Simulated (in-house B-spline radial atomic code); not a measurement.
**Rf⁴⁴⁺: excited configurations in jj coupling**

Aim: the energies of several excited configurations of Rf⁴⁴⁺ above a reference configuration, each from its own self-consistent run.

The numbers are computed with in-house B-spline radial atomic code version 1 (Dirac-Hartree-Fock, average of configuration, Fermi nucleus, basis-set limit), except any that are marked as measured or tabulated.

**1. The atom as given**

* element: rutherfordium (Z = 104)
* charge: +44
* electrons: 60
* configuration: 1s2 2s2 2p6 3s2 3p6 3d10 4s2 4p6 4d10 4f14
* Hamiltonian: Dirac-Coulomb
* nucleus: Fermi, rms radius 5.953 fm

The configuration is taken from the isoelectronic series, and need not be the lowest at this charge.

The run's settings:

```ini
Z = 104
electrons = 60.0
configuration = 1s2 2s2 2p6 3s2 3p6 3d10 4s2 4p6 4d10 4f14
hamiltonian = dirac
method = hf
spin_polarised = False
nucleus = fermi
rms_radius = 5.953235317554127
mass_number = 267
atomic_mass = 267.121787
speed_of_light = 137.035999084
```

From the earlier run of the reference: total energy -37623.030193 hartree. Levels, eight at most:

```
orbital  occupation  energy (eV)  <r> (bohr)
  3d5/2           6     -6699.39      0.1207
  4s1/2           2     -3857.18      0.2584
  4p1/2           2     -3643.03      0.2545
  4p3/2           4     -3143.60      0.2905
  4d3/2           4     -2810.44      0.2817
  4d5/2           6     -2721.77      0.2918
  4f5/2           6     -2288.93      0.2696
  4f7/2           8     -2263.40      0.2743
```

**2. Run with 1s2 2s2 2p6 3s2 3p6 3d10 4s2 4p6 4d-3 4d+6 4f14 7d+1**

In configurations, a minus sign after the shell means j = l − 1/2 and a plus sign j = l + 1/2; the count of electrons follows.

The settings differ from step 1 so:

```diff
@@ -2,3 +2,3 @@
 electrons = 60.0
-configuration = 1s2 2s2 2p6 3s2 3p6 3d10 4s2 4p6 4d10 4f14
+configuration = 1s2 2s2 2p6 3s2 3p6 3d10 4s2 4p6 4d-3 4d+6 4f14 7d+1
 hamiltonian = dirac
```

The program writes no log. Results of the run, from its result record (rounded, main fields):

```text
{
  "status": "converged",
  "iterations": 9,
  "energy [hartree]": {"total": -37545.2717883, "kinetic": 50029.4668999, "nuclear": -96669.7467467, "coulomb": 9609.5327027, "exact_exchange": -514.524644126},
  "breit [hartree]": {"gaunt": 65.18213, "retardation": -6.686074, "frequency_dependence": -1.803684},
  "qed [hartree]": {"self_energy": 59.05455, "uehling": -18.18293, "wichmann_kroll": 1.092835},
  "recoil [hartree]": 0.0411476,
  "total_with_corrections [hartree]": -37446.5738086,
  "orbitals [hartree, bohr; first row names the columns]": [
    ["name", "occ", "eps", "<r>"],
    ["1s1/2", 2.0, -5874.3706, 0.011244],
    ["2s1/2", 2.0, -1211.7171, 0.046213],
    ["2p1/2", 2.0, -1175.4755, 0.036656],
    ["2p3/2", 4.0, -910.66835, 0.048614],
    ["3s1/2", 2.0, -366.31814, 0.121],
    ["3p1/2", 2.0, -349.64921, 0.11275],
    ["3p3/2", 4.0, -285.82106, 0.13381],
    ["3d3/2", 4.0, -260.36164, 0.11476],
    ["3d5/2", 6.0, -248.63272, 0.12059],
    ["4s1/2", 2.0, -143.63375, 0.25777],
    ["4p1/2", 2.0, -135.58377, 0.2538],
    ["4p3/2", 4.0, -117.33027, 0.28946],
    ["4d3/2", 3.0, -105.12789, 0.28027],
    ["4d5/2", 6.0, -101.87066, 0.2903],
    ["4f5/2", 6.0, -85.900972, 0.2677],
    ["4f7/2", 8.0, -85.106138, 0.27235],
    ["7d5/2", 1.0, -25.383318, 1.2708]
  ],
  "sum_r [bohr^k]": {"-1": 929.9404, "1": 12.38745, "2": 4.838603},
  "energy_minus_base [hartree]": 77.7584043,
  "energy_minus_base_with_corrections [hartree]": 77.6379713
}
```

Run time: 1.1 s. Hardware: 1 thread, shared host.

energy_minus_base is the energy less that of the reference run.

**3. 1s2 2s2 2p6 3s2 3p6 3d10 4s2 4p6 4d-3 4d+6 4f14 5f-1**

The settings differ from step 2 so:

```diff
@@ -2,3 +2,3 @@
 electrons = 60.0
-configuration = 1s2 2s2 2p6 3s2 3p6 3d10 4s2 4p6 4d-3 4d+6 4f14 7d+1
+configuration = 1s2 2s2 2p6 3s2 3p6 3d10 4s2 4p6 4d-3 4d+6 4f14 5f-1
 hamiltonian = dirac
```

From the record:

```text
{
  "status": "converged",
  "iterations": 9,
  "energy [hartree]": {"total": -37568.587153, "kinetic": 50052.6094362, "nuclear": -96773.7864955, "coulomb": 9667.55348509, "exact_exchange": -514.96357882},
  "breit [hartree]": {"gaunt": 65.1899, "retardation": -6.686751, "frequency_dependence": -1.803098},
  "qed [hartree]": {"self_energy": 59.05155, "uehling": -18.18263, "wichmann_kroll": 1.092817},
  "recoil [hartree]": 0.04115566,
  "total_with_corrections [hartree]": -37469.8842055,
  "orbitals [hartree, bohr; first row names the columns]": [
    ["name", "occ", "eps", "<r>"],
    ["1s1/2", 2.0, -5873.3657, 0.011244],
    ["2s1/2", 2.0, -1210.688, 0.046212],
    ["2p1/2", 2.0, -1174.4562, 0.036656],
    ["2p3/2", 4.0, -909.6342, 0.048613],
    ["3s1/2", 2.0, -365.27552, 0.12101],
    ["3p1/2", 2.0, -348.61763, 0.11276],
    ["3p3/2", 4.0, -284.78158, 0.13383],
    ["3d3/2", 4.0, -259.34587, 0.11478],
    ["3d5/2", 6.0, -247.57959, 0.12061],
    ["4s1/2", 2.0, -142.69123, 0.25791],
    ["4p1/2", 2.0, -134.64419, 0.25394],
    ["4p3/2", 4.0, -116.41342, 0.2897],
    ["4d3/2", 3.0, -104.21428, 0.2806],
    ["4d5/2", 6.0, -100.95035, 0.29063],
    ["4f5/2", 6.0, -84.994423, 0.26809],
    ["4f7/2", 8.0, -84.165251, 0.2728],
    ["5f5/2", 1.0, -48.708984, 0.56236]
  ],
  "sum_r [bohr^k]": {"-1": 930.9408, "1": 11.68968, "2": 3.394849},
  "energy_minus_base [hartree]": 54.4430395,
  "energy_minus_base_with_corrections [hartree]": 54.3275744
}
```

It took 1.1 s on 1 thread, shared host.

**4. Configuration 1s2 2s2 2p6 3s2 3p6 3d10 4s2 4p6 4d10 4f-5 4f+8 5s1**

The settings differ from step 3 so:

```diff
@@ -2,3 +2,3 @@
 electrons = 60.0
-configuration = 1s2 2s2 2p6 3s2 3p6 3d10 4s2 4p6 4d-3 4d+6 4f14 5f-1
+configuration = 1s2 2s2 2p6 3s2 3p6 3d10 4s2 4p6 4d10 4f-5 4f+8 5s1
 hamiltonian = dirac
```

From the record:

```text
{
  "status": "converged",
  "iterations": 8,
  "energy [hartree]": {"total": -37610.7566929, "kinetic": 50127.0587383, "nuclear": -96904.4871822, "coulomb": 9683.151967, "exact_exchange": -516.480215952},
  "breit [hartree]": {"gaunt": 65.36455, "retardation": -6.709248, "frequency_dependence": -1.801256},
  "qed [hartree]": {"self_energy": 59.14648, "uehling": -18.21231, "wichmann_kroll": 1.094453},
  "recoil [hartree]": 0.0412214,
  "total_with_corrections [hartree]": -37511.8328147,
  "orbitals [hartree, bohr; first row names the columns]": [
    ["name", "occ", "eps", "<r>"],
    ["1s1/2", 2.0, -5872.4018, 0.011244],
    ["2s1/2", 2.0, -1210.0641, 0.046219],
    ["2p1/2", 2.0, -1173.7634, 0.036664],
    ["2p3/2", 4.0, -908.99281, 0.048626],
    ["3s1/2", 2.0, -365.13082, 0.12103],
    ["3p1/2", 2.0, -348.38168, 0.11278],
    ["3p3/2", 4.0, -284.63802, 0.13387],
    ["3d3/2", 4.0, -259.1025, 0.11465],
    ["3d5/2", 6.0, -247.40396, 0.12067],
    ["4s1/2", 2.0, -142.66264, 0.25781],
    ["4p1/2", 2.0, -134.69103, 0.25394],
    ["4p3/2", 4.0, -116.29963, 0.28978],
    ["4d3/2", 4.0, -103.93229, 0.28081],
    ["4d5/2", 6.0, -100.79497, 0.29069],
    ["4f5/2", 5.0, -84.944715, 0.2681],
    ["4f7/2", 8.0, -84.052036, 0.27264],
    ["5s1/2", 1.0, -71.699518, 0.4785]
  ],
  "sum_r [bohr^k]": {"-1": 932.1983, "1": 11.61853, "2": 3.299823},
  "energy_minus_base [hartree]": 12.2734997,
  "energy_minus_base_with_corrections [hartree]": 12.3789652
}
```

Run time: 0.99 s. Hardware: 1 thread, shared host.

**5. Configuration 1s2 2s2 2p6 3s2 3p6 3d10 4s2 4p6 4d10 4f-5 4f+8 5g-1**

The settings differ from step 4 so:

```diff
@@ -2,3 +2,3 @@
 electrons = 60.0
-configuration = 1s2 2s2 2p6 3s2 3p6 3d10 4s2 4p6 4d10 4f-5 4f+8 5s1
+configuration = 1s2 2s2 2p6 3s2 3p6 3d10 4s2 4p6 4d10 4f-5 4f+8 5g-1
 hamiltonian = dirac
```

From the record:

```text
{
  "status": "converged",
  "iterations": 9,
  "energy [hartree]": {"total": -37581.3855131, "kinetic": 50072.3373609, "nuclear": -96801.3964187, "coulomb": 9663.59326487, "exact_exchange": -515.919720083},
  "breit [hartree]": {"gaunt": 65.27528, "retardation": -6.698473, "frequency_dependence": -1.803131},
  "qed [hartree]": {"self_energy": 59.05371, "uehling": -18.18209, "wichmann_kroll": 1.092787},
  "recoil [hartree]": 0.04116297,
  "total_with_corrections [hartree]": -37482.606262,
  "orbitals [hartree, bohr; first row names the columns]": [
    ["name", "occ", "eps", "<r>"],
    ["1s1/2", 2.0, -5873.0966, 0.011244],
    ["2s1/2", 2.0, -1210.5768, 0.046218],
    ["2p1/2", 2.0, -1174.3339, 0.036662],
    ["2p3/2", 4.0, -909.52077, 0.048622],
    ["3s1/2", 2.0, -365.47861, 0.12102],
    ["3p1/2", 2.0, -348.77317, 0.11276],
    ["3p3/2", 4.0, -284.99544, 0.13383],
    ["3d3/2", 4.0, -259.49489, 0.11461],
    ["3d5/2", 6.0, -247.78646, 0.12063],
    ["4s1/2", 2.0, -142.82507, 0.25776],
    ["4p1/2", 2.0, -134.91323, 0.25382],
    ["4p3/2", 4.0, -116.48299, 0.28947],
    ["4d3/2", 4.0, -104.15991, 0.28059],
    ["4d5/2", 6.0, -100.9899, 0.29037],
    ["4f5/2", 5.0, -85.202198, 0.26792],
    ["4f7/2", 8.0, -84.264596, 0.27225],
    ["5g7/2", 1.0, -42.315334, 0.55606]
  ],
  "sum_r [bohr^k]": {"-1": 931.2062, "1": 11.68716, "2": 3.380611},
  "energy_minus_base [hartree]": 41.6446795,
  "energy_minus_base_with_corrections [hartree]": 41.6055179
}
```

Run time: 1.2 s. Hardware: 1 thread, shared host.

**6. Run with 1s2 2s2 2p6 3s2 3p6 3d10 4s2 4p6 4d10 4f-6 4f+7 7f-1**

The settings differ from step 5 so:

```diff
@@ -2,3 +2,3 @@
 electrons = 60.0
-configuration = 1s2 2s2 2p6 3s2 3p6 3d10 4s2 4p6 4d10 4f-5 4f+8 5g-1
+configuration = 1s2 2s2 2p6 3s2 3p6 3d10 4s2 4p6 4d10 4f-6 4f+7 7f-1
 hamiltonian = dirac
```

From the record:

```text
{
  "status": "converged",
  "iterations": 8,
  "energy [hartree]": {"total": -37563.4218747, "kinetic": 50056.2729891, "nuclear": -96715.1401424, "coulomb": 9611.02240053, "exact_exchange": -515.577121928},
  "breit [hartree]": {"gaunt": 65.2993, "retardation": -6.698454, "frequency_dependence": -1.802591},
  "qed [hartree]": {"self_energy": 59.05012, "uehling": -18.18192, "wichmann_kroll": 1.092777},
  "recoil [hartree]": 0.04115682,
  "total_with_corrections [hartree]": -37464.621483,
  "orbitals [hartree, bohr; first row names the columns]": [
    ["name", "occ", "eps", "<r>"],
    ["1s1/2", 2.0, -5873.9239, 0.011244],
    ["2s1/2", 2.0, -1211.4025, 0.046218],
    ["2p1/2", 2.0, -1175.1614, 0.036662],
    ["2p3/2", 4.0, -910.34477, 0.048622],
    ["3s1/2", 2.0, -366.34102, 0.12103],
    ["3p1/2", 2.0, -349.68811, 0.11279],
    ["3p3/2", 4.0, -285.83063, 0.13384],
    ["3d3/2", 4.0, -260.47094, 0.11468],
    ["3d5/2", 6.0, -248.56718, 0.12061],
    ["4s1/2", 2.0, -143.75342, 0.25774],
    ["4p1/2", 2.0, -135.92515, 0.25377],
    ["4p3/2", 4.0, -117.37068, 0.28941],
    ["4d3/2", 4.0, -105.22127, 0.2803],
    ["4d5/2", 6.0, -101.81317, 0.29034],
    ["4f5/2", 6.0, -86.150772, 0.26754],
    ["4f7/2", 7.0, -85.146766, 0.27219],
    ["7f5/2", 1.0, -23.418293, 1.3102]
  ],
  "sum_r [bohr^k]": {"-1": 930.3768, "1": 12.43274, "2": 4.972338},
  "energy_minus_base [hartree]": 59.6083178,
  "energy_minus_base_with_corrections [hartree]": 59.5902968
}
```

Run time: 1.1 s. Hardware: 1 thread, shared host.

**7. Energies above the reference**

| net move | configuration | energy above the reference (eV) | with Breit, QED, recoil (eV) | largest <r> (bohr) |
| --- | --- | --- | --- | --- |
| 4f5/2 → 5s | 1s2 2s2 2p6 3s2 3p6 3d10 4s2 4p6 4d10 4f-5 4f+8 5s1 | 333.98 | 336.85 | 0.479 |
| 4f5/2 → 5g7/2 | 1s2 2s2 2p6 3s2 3p6 3d10 4s2 4p6 4d10 4f-5 4f+8 5g-1 | 1133.21 | 1132.14 | 0.556 |
| 4d3/2 → 5f5/2 | 1s2 2s2 2p6 3s2 3p6 3d10 4s2 4p6 4d-3 4d+6 4f14 5f-1 | 1481.47 | 1478.33 | 0.562 |
| 4f7/2 → 7f5/2 | 1s2 2s2 2p6 3s2 3p6 3d10 4s2 4p6 4d10 4f-6 4f+7 7f-1 | 1622.02 | 1621.53 | 1.31 |
| 4d3/2 → 7d5/2 | 1s2 2s2 2p6 3s2 3p6 3d10 4s2 4p6 4d-3 4d+6 4f14 7d+1 | 2115.91 | 2112.64 | 1.27 |

The lowest of them is 4f5/2 → 5s at 333.98 eV and the highest 4d3/2 → 7d5/2 at 2115.91 eV. These are averages over configurations, without correlation, not spectroscopic levels.
